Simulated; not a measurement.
A first try at a relaxed scan of one distance of H5SbSi, SMILES [SiH3][SbH2], using the program, Python API.

`h5sbsi_relaxed_scan.py`:
```python
'''Relaxed scan of one distance in H5SbSi.'''

import dft
import numpy as np

mol = (
    dft.Crystal.molecule()
    .atom('Si', [-0.6154, -0.5947, -0.4099])
    .atom('Sb', [1.1385, 0.1062, 1.2058])
    .atom('H', [-1.9277, -0.8691, 0.3017])
    .atom('H', [-0.1537, -1.7165, -1.1906])
    .atom('H', [-0.9185, 0.5599, -1.3608])
    .atom('H', [0.3746, 1.6825, 1.4953])
    .atom('H', [2.1635, 0.7637, -0.0873])
)

job = mol.calculation().basis(gaussian='def2-SVP').functional('pbe', dispersion='d4')
symbols = [site.symbol for site in mol.cartesian_sites]
pairs = [(0, 1), (0, 2), (0, 3), (0, 4), (1, 5), (1, 6)]
print('held (A)   E (eV)        ', '  '.join(f'{symbols[i]}{i}-{symbols[j]}{j}' for i, j in pairs))
for length in [1.63, 1.78, 1.92, 2.13, 2.4]:
    rep = job.relax(constraints=[dft.DistanceConstraint((1, 6), at=length)], force_tolerance=0.02, max_steps=60).run().report()
    xyz = np.array(rep['positions_ang'])
    print(f'{length:6.2f} {rep["free_energy_ev"]:14.5f}  ', '  '.join(f'{np.linalg.norm(xyz[i] - xyz[j]):.3f}' for i, j in pairs))
```

```console
$ python h5sbsi_relaxed_scan.py
held (A)   E (eV)         Si0-Sb1  Si0-H2  Si0-H3  Si0-H4  Sb1-H5  Sb1-H6
DeckWarning: relax.constraints: the input's atoms, or those drawn, lie off the distances that are held; a relaxation that starts there is brought onto them ahead of its first SCF, by positions alone, an atom by 7.31e-2 Å at the most. With the symmetry detection on, the symmetry is detected on the input's atoms as so brought (as typed, where only the drawn atoms reach the distances), and notices that speak of the structure as typed mean those atoms
Traceback (most recent call last):
  File "h5sbsi_relaxed_scan.py", line 22, in <module>
    rep = job.relax(constraints=[dft.DistanceConstraint((1, 6), at=length)], force_tolerance=0.02, max_steps=60).run().report()
TypeError: 'dict' object is not callable
```
(Warnings from the package without file and line.)

Why does it end like this?

The fault: report is a dict, not a method. The change:

```diff
--- before
+++ after
@@ -21,3 +21,3 @@
 for length in [1.63, 1.78, 1.92, 2.13, 2.4]:
-    rep = job.relax(constraints=[dft.DistanceConstraint((1, 6), at=length)], force_tolerance=0.02, max_steps=60).run().report()
+    rep = job.relax(constraints=[dft.DistanceConstraint((1, 6), at=length)], force_tolerance=0.02, max_steps=60).run().report
     xyz = np.array(rep['positions_ang'])
```

With that change:

Output of `python h5sbsi_relaxed_scan.py`:
```text
held (A)   E (eV)         Si0-Sb1  Si0-H2  Si0-H3  Si0-H4  Sb1-H5  Sb1-H6
DeckWarning: relax.constraints: the input's atoms, or those drawn, lie off the distances that are held; a relaxation that starts there is brought onto them ahead of its first SCF, by positions alone, [...]
  1.63   -14489.14741   2.604  1.505  1.506  1.505  1.734  1.630
  1.78   -14489.21759   2.606  1.506  1.506  1.505  1.736  1.780
  1.92   -14489.05785   2.607  1.506  1.505  1.504  1.736  1.920
  2.13   -14488.63400   2.608  1.507  1.505  1.503  1.738  2.130
  2.40   -14487.97907   2.608  1.508  1.505  1.503  1.737  2.400
```
(Warnings from the package without file and line, shortened, repeats left out.)

Notes:
- Total energies depend on the basis set; only differences at equal settings carry meaning.
- The energies are electronic: no zero-point or thermal terms, and the basis set is short of its limit.
- def2 sets replace the cores of elements past krypton by effective core potentials.
- Timing: 46 s on 1 thread of Arm Neoverse V1, with other jobs on the host, peak memory 0.2 GiB.
